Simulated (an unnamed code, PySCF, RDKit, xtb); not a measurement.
# CH5SSe+: a search for the lowest isomer

Given the formula CH5SSe+ (charge +1) and nothing else, which arrangement of the atoms is the most stable in the gas at 298.15 K, and what are its properties?

The funnel: GFN2-xTB relaxations, single points with a density functional, relaxations at PBE0-D3(BJ)/def2-SVP, harmonic vibrations, and a last energy at a higher level. All values are calculated.

9 further runs of the same task are left out: 9 set aside as unsound or not needed.

### Step 1. Possible bonding patterns

All bonding patterns within simple valence rules are listed by program: one Lewis structure each, at most two rings and one unusual centre or charged pair. O–O, O–halogen and N–halogen bonds and N–N–N chains are not drawn. That gives 8 candidates.

```
label         SMILES     spin
 c291  C=[SeH][SH2+]  singlet
 c338   [SH2+]C[SeH]  singlet
 c414       C[SeH+]S  singlet
 c455      CS[SeH2+]  singlet
 c479      SC[SeH2+]  singlet
 c503    C[Se][SH2+]  singlet
 c516    C[SH+][SeH]  singlet
 c963  C=[SH][SeH2+]  singlet
```

Candidates are built by distance geometry, with a force field where one applies, in up to four conformers (letters a to d). 10 starts with atoms placed at random are added, to find patterns that the rules miss.

### Step 2. Cheap relaxation of all starts

All 18 starts are relaxed the same way. One of them, c516a (enumerated, embedded by distance geometry and UFF), in full:

start.xyz

```xyz
8
c516a
C     -0.123693     0.847656     2.460275
S     -0.438701     0.183784     0.860757
Se    -1.605506    -1.690282     1.024378
H      0.359291     0.102545     3.080530
H     -1.103627     1.083037     2.952921
H      0.450513     1.779381     2.336016
H     -1.098199     1.080489     0.038970
H     -2.831143    -0.901449     1.683545
```

Command:

```sh
xtb start.xyz --gfn 2 --opt --chrg 1
```

What it wrote (excerpt; [...] marks lines left out):

```text
* xtb version 6.7.1
[...]
          :  # basis functions                  29          :
[...]
          :  # electrons                        20          :
[...]
          :  Hamiltonian                  GFN2-xTB          :
[...]
          :  net charge                          1          :
          :  unpaired electrons                  0          :
[...]
   *** convergence criteria satisfied after 12 iterations ***
[...]
   *** GEOMETRY OPTIMIZATION CONVERGED AFTER 9 ITERATIONS ***
[...]
   *** convergence criteria satisfied after 3 iterations ***
[...]
         ::                     SUMMARY                     ::
         :::::::::::::::::::::::::::::::::::::::::::::::::::::
         :: total energy             -10.646175057129 Eh    ::
         :: gradient norm              0.000376128377 Eh/a0 ::
         :: HOMO-LUMO gap              2.731536986335 eV    ::
         ::.................................................::
         :: SCC energy               -10.720503519909 Eh    ::
         :: -> isotropic ES            0.106791312063 Eh    ::
         :: -> anisotropic ES         -0.001433672799 Eh    ::
         :: -> anisotropic XC          0.007477202098 Eh    ::
         :: -> dispersion             -0.003908159182 Eh    ::
         :: repulsion energy           0.074328462780 Eh    ::
         :: add. restraining           0.000000000000 Eh    ::
         :: total charge               1.000000000000 e     ::
         :::::::::::::::::::::::::::::::::::::::::::::::::::::
[...]
        10        2.0000           -0.5757096             -15.6659 (HOMO)
        11                         -0.4753275             -12.9343 (LUMO)
[...]
     #   Z          covCN         q      C6AA      α(0)
     1   6          3.744    -0.134    23.152     6.864
     2  16          2.852     0.279   130.181    19.203
     3  34          1.886     0.111   232.030    26.543
     4   1          0.925     0.132     1.518     1.927
     5   1          0.925     0.122     1.595     1.975
     6   1          0.925     0.136     1.487     1.907
     7   1          0.921     0.200     1.096     1.638
     8   1          0.923     0.153     1.375     1.834
[...]
     #   Z sym  total        # sym  WBO       # sym  WBO       # sym  WBO
 ---------------------------------------------------------------------------
     1   6      3.921 --     2      0.976     5      0.965     4      0.963
                             6      0.955
     2  16      3.034 --     3      1.095     1      0.976     7      0.910
     3  34      2.160 --     2      1.095     8      0.955
     4   1      0.983 --     1      0.963
     5   1      0.985 --     1      0.965
     6   1      0.981 --     1      0.955
     7   1      0.960 --     2      0.910
     8   1      0.977 --     3      0.955
 ---------------------------------------------------------------------------
[...]
molecular dipole:
                 x           y           z       tot (Debye)
 q only:       -1.759       0.381       2.618
   full:       -1.866       0.388       2.637       8.270
molecular quadrupole (traceless):
[...]
          | TOTAL ENERGY              -10.646175057129 Eh   |
          | GRADIENT NORM               0.000376128377 Eh/α |
          | HOMO-LUMO GAP               2.731536986335 eV   |
           -------------------------------------------------
[...]
```

### Step 3. Distinct minima at GFN2-xTB

16 of the 18 relaxations converged; 1 ended on a minimum already found. 15 distinct structures remain:

```
label             start        SMILES after     spin  energy (kcal/mol)           note
c414a             drawn            C[SeH+]S  singlet                0.0               
c516a             drawn         C[SH+][SeH]  singlet                3.4               
c503a             drawn         C[Se][SH2+]  singlet                4.4               
c455a             drawn           CS[SeH2+]  singlet                8.5               
 c114            random           CS[SeH2+]  singlet                9.2               
 c797  random and drawn        [SH2+]C[SeH]  singlet               28.1               
 c299            random           SC[SeH2+]  singlet               28.8               
c479a             drawn           SC[SeH2+]  singlet               29.9               
c291a             drawn       S.[CH2+][SeH]  singlet               33.3     fell apart
c963a             drawn      C=[SH+].[SeH2]  singlet               37.6     fell apart
 c895            random   [SH2][CH][SeH2] ‡  singlet               66.1               
 c070            random   [SH2][CH][SeH2] ‡  singlet               69.6               
 c101            random   [CH2][SeH2][SH] ‡  singlet               79.9               
 c558            random   [CH][SH].[SeH3] ‡  singlet               80.9  loosely bound
 c062            random  [CH2]1[S][SeH3]1 ‡  singlet               96.4
```

‡ marks the bonded skeleton alone, with all bonds drawn single: no Lewis structure was assigned that passes a check against the bond lengths.

### Step 4. Screening with a density functional

A choice of the minima (the low ones first, few conformers of a pattern, up to a cap) and the lowest that fell apart get a single point at r2SCAN-D4/def2-SVP on the tight-binding geometry, and one at HF/STO-3G for comparison. The lowest singlets are also tried as triplets at the same geometry (label ending in t). The first, c414a:

input.yaml

```yaml
crystal:
  periodic: [false, false, false]
  atoms:
    - symbol: C
      position_ang: [0.091685, 0.787590, 2.409934]
    - symbol: S
      position_ang: [-2.287405, -1.134097, 1.558377]
    - symbol: Se
      position_ang: [-1.025363, 0.485853, 0.844766]
    - symbol: H
      position_ang: [0.593051, 1.748264, 2.296524]
    - symbol: H
      position_ang: [-0.519313, 0.777188, 3.311632]
    - symbol: H
      position_ang: [0.836803, -0.006900, 2.453065]
    - symbol: H
      position_ang: [-1.925677, 1.618852, 1.095769]
    - symbol: H
      position_ang: [-2.233720, -1.847329, 0.427104]
basis:
  gaussian:
    orbitals: def2-SVP
total_charge: 1
hamiltonian:
  xc: {name: r2SCAN}
  dispersion: d4
scf:
  lower_state_search: off
```

Command:

```sh
dft run input.yaml --threads 2 --pin off --max-ram 4350MiB --events-out events.jsonl --progress --plain --runs-dir runs
```

What it wrote (excerpt; [...] marks lines left out):

```text
Warning: RAYON_NUM_THREADS=2 ignored (pool sized by the plan → 2); use --threads N
Functional definition: r2SCAN
  name "r2SCAN"
[...]
999 factors; their error is unknown
[...]
mean field -77281.88502198 eV, -2840.0568910145 hartree, gradient 6.4e-6 eV, S^2 0.000000; 0 other end points of the search recorded, 0 dependent functions left out
reference -77281.88503000 eV, -2840.0568913093 hartree; 30, 30 occupied and 59, 59 virtual orbitals, 999 factors
Total energy: -77281.91760925 eV, -2840.0580885747 hartree
Checks for a lower state left out: stability, starts, cluster_reference, orbital_swaps, neighbouring_geometries, increment
```

Wall time 1.4 s (2 threads of Arm Neoverse V1, shared host).

Relative energies in kcal/mol, each column from its lowest structure that stays in one piece:

```
 label         SMILES     spin  GFN2-xTB  HF/STO-3G  r2SCAN-D4/def2-SVP
 c414a       C[SeH+]S  singlet       0.0        2.7                 0.0
 c516a    C[SH+][SeH]  singlet       3.4        0.6                 1.3
 c503a    C[Se][SH2+]  singlet       4.4        0.0                 4.1
 c455a      CS[SeH2+]  singlet       8.5        9.0                 8.1
  c114      CS[SeH2+]  singlet       9.2       12.3                 8.3
 c291a  S.[CH2+][SeH]  singlet      33.3       68.3                22.6
c503at    C[Se][SH2+]  triplet         –          –                58.4
c516at    C[SH+][SeH]  triplet         –          –                67.8
c414at       C[SeH+]S  triplet         –          –                87.4
```

### Step 5. Refinement at PBE0-D3(BJ)/def2-SVP

5 candidates are relaxed at PBE0-D3(BJ)/def2-SVP (chosen among the lowest in one piece). The first, c414a:

input.yaml

```yaml
crystal:
  periodic: [false, false, false]
  atoms:
    - {symbol: C, position_ang: [0.091685, 0.787590, 2.409934]}
    - {symbol: S, position_ang: [-2.287405, -1.134097, 1.558377]}
    - {symbol: Se, position_ang: [-1.025363, 0.485853, 0.844766]}
    - {symbol: H, position_ang: [0.593051, 1.748264, 2.296524]}
    - {symbol: H, position_ang: [-0.519313, 0.777188, 3.311632]}
    - {symbol: H, position_ang: [0.836803, -0.006900, 2.453065]}
    - {symbol: H, position_ang: [-1.925677, 1.618852, 1.095769]}
    - {symbol: H, position_ang: [-2.233720, -1.847329, 0.427104]}
basis:
  gaussian:
    orbitals: def2-SVP
total_charge: 1
hamiltonian:
  xc: pbe0
  dispersion: d3bj
scf:
  lower_state_search: "off"
relax:
  f_tol: 0.003
```

Command:

```sh
dft run input.yaml --threads 2 --pin off --max-ram 4350MiB --events-out events.jsonl --progress --plain --runs-dir runs
```

What it wrote (excerpt; [...] marks lines left out):

```text
Warning: RAYON_NUM_THREADS=2 ignored (pool sized by the plan → 2); use --threads N
[...]
Functional definition: PBE0
  name "PBE0"
[...]
940 factors; integrals over basis functions are off by at most 3.3e-4 eV
[...]
mean field -77270.61846739 eV, -2839.6428527703 hartree, gradient 2.1e-6 eV, S^2 0.000000; 0 other end points of the search recorded, 0 dependent functions left out
[...]
reference -77270.61848875 eV, -2839.6428535552 hartree; 30, 30 occupied and 59, 59 virtual orbitals, 940 factors
relax step   1: F+E_penalty+E_count = -77270.77678055 eV  Δ(F+E_penalty+E_count) = +0.000e0 eV  max|allowed force component| = 7.726e-1 eV/Å  Δτ_max = 0.0000 Å  (15 SCF iters, accepted)
[...]
relax step   3: F+E_penalty+E_count = -77270.80810240 eV  Δ(F+E_penalty+E_count) = -3.132e-2 eV  max|allowed force component| = 1.723e-1 eV/Å  Δτ_max = 0.0941 Å  (19 SCF iters, accepted)
[...]
Total energy: -77270.81564127 eV, -2839.6500987767 hartree
Atom 0 at     0.090815     0.779315     2.411049 Å, force    -0.000286     0.000522    -0.000384 eV/Å
Atom 1 at    -2.352783    -1.112667     1.543573 Å, force     0.000103    -0.000047     0.000125 eV/Å
Atom 2 at    -1.043131     0.524321     0.859948 Å, force    -0.000078    -0.000328    -0.000333 eV/Å
Atom 3 at     0.649961     1.711180     2.239904 Å, force     0.000349     0.000183     0.000201 eV/Å
Atom 4 at    -0.522866     0.835299     3.318259 Å, force    -0.000225     0.000086     0.000313 eV/Å
Atom 5 at     0.770392    -0.082716     2.435415 Å, force     0.000138    -0.000589    -0.000040 eV/Å
Atom 6 at    -1.983345     1.633384     1.143981 Å, force    -0.000076    -0.000029     0.000127 eV/Å
Atom 7 at    -2.078980    -1.858695     0.445042 Å, force     0.000074     0.000202    -0.000009 eV/Å
Dipole moment:     0.214742     0.202846     0.049530 e Å
Checks for a lower state left out: stability, starts, cluster_reference, orbital_swaps, neighbouring_geometries, increment
```

It took 14 s on 2 threads of Arm Neoverse V1, shared host.

Energy change by step (eV): 0.0000, 0.0253, -0.0313, -0.0178, -0.0383, -0.0387, -0.0388, -0.0388, -0.0388.

After the run. Bond lengths: C1–Se3 1.938 Å, S2–Se3 2.205 Å, C1–H4 1.100 Å, C1–H5 1.097 Å, C1–H6 1.098 Å, Se3–H7 1.481 Å, S2–H8 1.356 Å. Angles: C1–Se3–S2 101.4°, C1–Se3–H7 96.9°, S2–Se3–H7 96.9°, Se3–C1–H4 106.5°, Se3–C1–H5 110.0°, Se3–C1–H6 106.1°, Se3–S2–H8 92.1°, H4–C1–H5 111.7°, H4–C1–H6 110.7°, H5–C1–H6 111.6°.

### Step 6. After refinement

```
label     spin  r2SCAN-D4/def2-SVP (kcal/mol)  PBE0-D3(BJ)/def2-SVP, relaxed (kcal/mol)  time
c414a  singlet                            0.0                                       0.0  14 s
c516a  singlet                            1.3                                       1.3  11 s
c503a  singlet                            4.1                                       4.6  12 s
c455a  singlet                            8.1                                       8.2  29 s
 c114  singlet                            8.3                                       8.7  11 s
```

c414a: Bond lengths: C1–Se3 1.938 Å, S2–Se3 2.205 Å, C1–H4 1.100 Å, C1–H5 1.097 Å, C1–H6 1.098 Å, Se3–H7 1.481 Å, S2–H8 1.356 Å. Angles: C1–Se3–S2 101.4°, C1–Se3–H7 96.9°, S2–Se3–H7 96.9°, Se3–C1–H4 106.5°, Se3–C1–H5 110.0°, Se3–C1–H6 106.1°, Se3–S2–H8 92.1°, H4–C1–H5 111.7°, H4–C1–H6 110.7°, H5–C1–H6 111.6°.

c516a: Bond lengths: C1–S2 1.807 Å, S2–Se3 2.228 Å, C1–H4 1.099 Å, C1–H5 1.097 Å, C1–H6 1.101 Å, S2–H7 1.361 Å, Se3–H8 1.478 Å. Angles: C1–S2–Se3 107.9°, C1–S2–H7 100.1°, Se3–S2–H7 101.7°, S2–C1–H4 106.1°, S2–C1–H5 111.4°, S2–C1–H6 106.1°, S2–Se3–H8 94.1°, H4–C1–H5 111.5°, H4–C1–H6 110.0°, H5–C1–H6 111.5°.

c503a: Bond lengths: C1–Se3 1.937 Å, S2–Se3 2.262 Å, C1–H4 1.103 Å, C1–H5 1.097 Å, C1–H6 1.097 Å, S2–H7 1.363 Å, S2–H8 1.363 Å. Angles: C1–Se3–S2 95.9°, Se3–C1–H4 102.1°, Se3–C1–H5 111.5°, Se3–C1–H6 111.5°, Se3–S2–H7 101.4°, Se3–S2–H8 101.5°, H4–C1–H5 109.0°, H4–C1–H6 109.0°, H5–C1–H6 113.1°, H7–S2–H8 94.5°.

c455a: Bond lengths: C1–S2 1.809 Å, S2–Se3 2.219 Å, C1–H4 1.103 Å, C1–H5 1.098 Å, C1–H6 1.098 Å, Se3–H7 1.483 Å, Se3–H8 1.483 Å. Angles: C1–S2–Se3 99.9°, S2–C1–H4 101.8°, S2–C1–H5 112.4°, S2–C1–H6 112.4°, S2–Se3–H7 98.6°, S2–Se3–H8 98.6°, H4–C1–H5 108.4°, H4–C1–H6 108.4°, H5–C1–H6 112.7°, H7–Se3–H8 92.5°.

### Step 7. Harmonic analysis of the finalists

The lowest few in one piece go on as finalists (c455a, c114 drop out). Harmonic vibrations at PBE0-D3(BJ)/def2-SVP test each finalist and give the zero-point energy and the thermal terms. The first, c414a:

input.yaml

```yaml
crystal:
  periodic: [false, false, false]
  atoms:
    - symbol: C
      position_ang: [0.090815, 0.779315, 2.411049]
    - symbol: S
      position_ang: [-2.352783, -1.112667, 1.543573]
    - symbol: Se
      position_ang: [-1.043131, 0.524321, 0.859948]
    - symbol: H
      position_ang: [0.649961, 1.711180, 2.239904]
    - symbol: H
      position_ang: [-0.522866, 0.835299, 3.318259]
    - symbol: H
      position_ang: [0.770392, -0.082716, 2.435415]
    - symbol: H
      position_ang: [-1.983345, 1.633384, 1.143981]
    - symbol: H
      position_ang: [-2.078980, -1.858695, 0.445042]
basis:
  gaussian:
    orbitals: def2-SVP
total_charge: 1
hamiltonian:
  xc: {name: PBE0}
  dispersion: d3bj
scf:
  lower_state_search: "off"
phonons: {}
```

Command:

```sh
dft run input.yaml --threads 2 --pin off --max-ram 4350MiB --events-out events.jsonl --progress --plain --runs-dir runs
```

What it wrote (excerpt; [...] marks lines left out):

```text
Warning: RAYON_NUM_THREADS=2 ignored (pool sized by the plan → 2); use --threads N
[... 2 set-up lines as earlier in the session ...]
[...]
940 factors; integrals over basis functions are off by at most 3.3e-4 eV
[...]
mean field -77270.65738504 eV, -2839.6442829676 hartree, gradient 2.8e-6 eV, S^2 0.000000; 0 other end points of the search recorded, 0 dependent functions left out
[...]
reference -77270.65740665 eV, -2839.6442837616 hartree; 30, 30 occupied and 59, 59 virtual orbitals, 940 factors
[...]
940 factors; integrals over basis functions are off by at most 3.2e-4 eV
mean field -77270.65725243 eV, -2839.6442780941 hartree, gradient 1.7e-6 eV, S^2 0.000000; 0 other end points of the search recorded, 0 dependent functions left out
[...]
reference -77270.65727403 eV, -2839.6442788880 hartree; 30, 30 occupied and 59, 59 virtual orbitals, 940 factors
[...]
940 factors; integrals over basis functions are off by at most 3.3e-4 eV
[...]
Atom 1 at    -2.352783    -1.112667     1.543573 Å, force     0.000098    -0.000044     0.000106 eV/Å
Atom 2 at    -1.043131     0.524321     0.859948 Å, force    -0.000077    -0.000339    -0.000284 eV/Å
Atom 3 at     0.649961     1.711180     2.239904 Å, force     0.000351     0.000187     0.000192 eV/Å
Atom 4 at    -0.522866     0.835299     3.318259 Å, force    -0.000228     0.000065     0.000254 eV/Å
Atom 5 at     0.770392    -0.082716     2.435415 Å, force     0.000132    -0.000574    -0.000036 eV/Å
Atom 6 at    -1.983345     1.633384     1.143981 Å, force    -0.000067    -0.000033     0.000134 eV/Å
Atom 7 at    -2.078980    -1.858695     0.445042 Å, force     0.000067     0.000200    -0.000006 eV/Å
Dipole moment:     0.214742     0.202846     0.049530 e Å
Vibrations: 136.68 167.27 207.65 405.37 581.87 680.22 767.67 897.25 947.99 1018.48 1305.65 1415.95 1421.50 2398.47 2691.63 3078.26 3214.38 3236.99 cm⁻¹, zero-point energy 1.523350 eV
Checks for a lower state left out: stability, starts, cluster_reference, orbital_swaps, neighbouring_geometries, increment
```

Wall time 64 s (2 threads of Arm Neoverse V1, shared host).

### Step 8. Thermal terms of the finalists

At 298.15 K and 1 atm, ideal gas, rigid rotor and harmonic oscillator:

```
label       SMILES     spin  point group  lowest mode (cm⁻¹)  zero-point (kcal/mol)  G − E (kcal/mol)
c414a     C[SeH+]S  singlet           C1                 137                   35.1              16.2
c516a  C[SH+][SeH]  singlet           C1                 187                   35.5              16.7
c503a  C[Se][SH2+]  singlet           Cs                 112                   35.4              16.6
```

Chiral structures get −RT ln 2 for their mirror image.

### Step 9. The final energy

Each finalist gets a single point at CCSD(T)/def2-TZVP.

c414a, CCSD(T)/def2-TZVP:

input.yaml

```yaml
crystal:
  periodic: [false, false, false]
  atoms:
    - {symbol: C, position_ang: [0.090815, 0.779315, 2.411049]}
    - {symbol: S, position_ang: [-2.352783, -1.112667, 1.543573]}
    - {symbol: Se, position_ang: [-1.043131, 0.524321, 0.859948]}
    - {symbol: H, position_ang: [0.649961, 1.711180, 2.239904]}
    - {symbol: H, position_ang: [-0.522866, 0.835299, 3.318259]}
    - {symbol: H, position_ang: [0.770392, -0.082716, 2.435415]}
    - {symbol: H, position_ang: [-1.983345, 1.633384, 1.143981]}
    - {symbol: H, position_ang: [-2.078980, -1.858695, 0.445042]}
basis:
  gaussian: {orbitals: def2-TZVP}
total_charge: 1
correlation: {method: ccsd_t, frozen_orbitals: {S: 5, Se: 9, C: 1, H: 0}}
```

Command:

```sh
dft run input.yaml --threads 2 --pin off --max-ram 4350MiB --events-out events.jsonl --progress --plain --runs-dir runs
```

What it wrote (excerpt; [...] marks lines left out):

```text
Warning: RAYON_NUM_THREADS=2 ignored (pool sized by the plan → 2); use --threads N
Functional definition: HF
  name "HF"
[...]
997 factors; integrals over basis functions are off by at most 1.4e-3 eV
[...]
mean field -77223.44321785 eV, -2837.9091943263 hartree, gradient 2.4e-6 eV, S^2 0.000000; 0 other end points of the search recorded, 0 dependent functions left out
15 core orbitals not correlated: weight in the atoms' cores, before any rotation towards them, 1.000 or more for the frozen orbitals, at most 0.000 for the correlated occupied ones
reference -77223.44321785 eV, -2837.9091943263 hartree; 15, 15 occupied and 116, 116 virtual orbitals, 997 factors
second order -16.59893356 eV of doubles, -0.00000000 eV of singles
cycle   1  -17.18817323 eV  change   -5.9e-1 eV  update   9.0e-2
[...]
cycle   9  -17.73960189 eV  change    9.9e-6 eV  update   2.2e-5
perturbative correction -0.71166957 eV, -0.0261533745 hartree
Total energy: -77241.89448931 eV, -2838.5872660458 hartree
```

It took 28 s on 2 threads of Arm Neoverse V1, shared host; peak memory 0.93 GiB.

(Continued in part 2 of 2.)
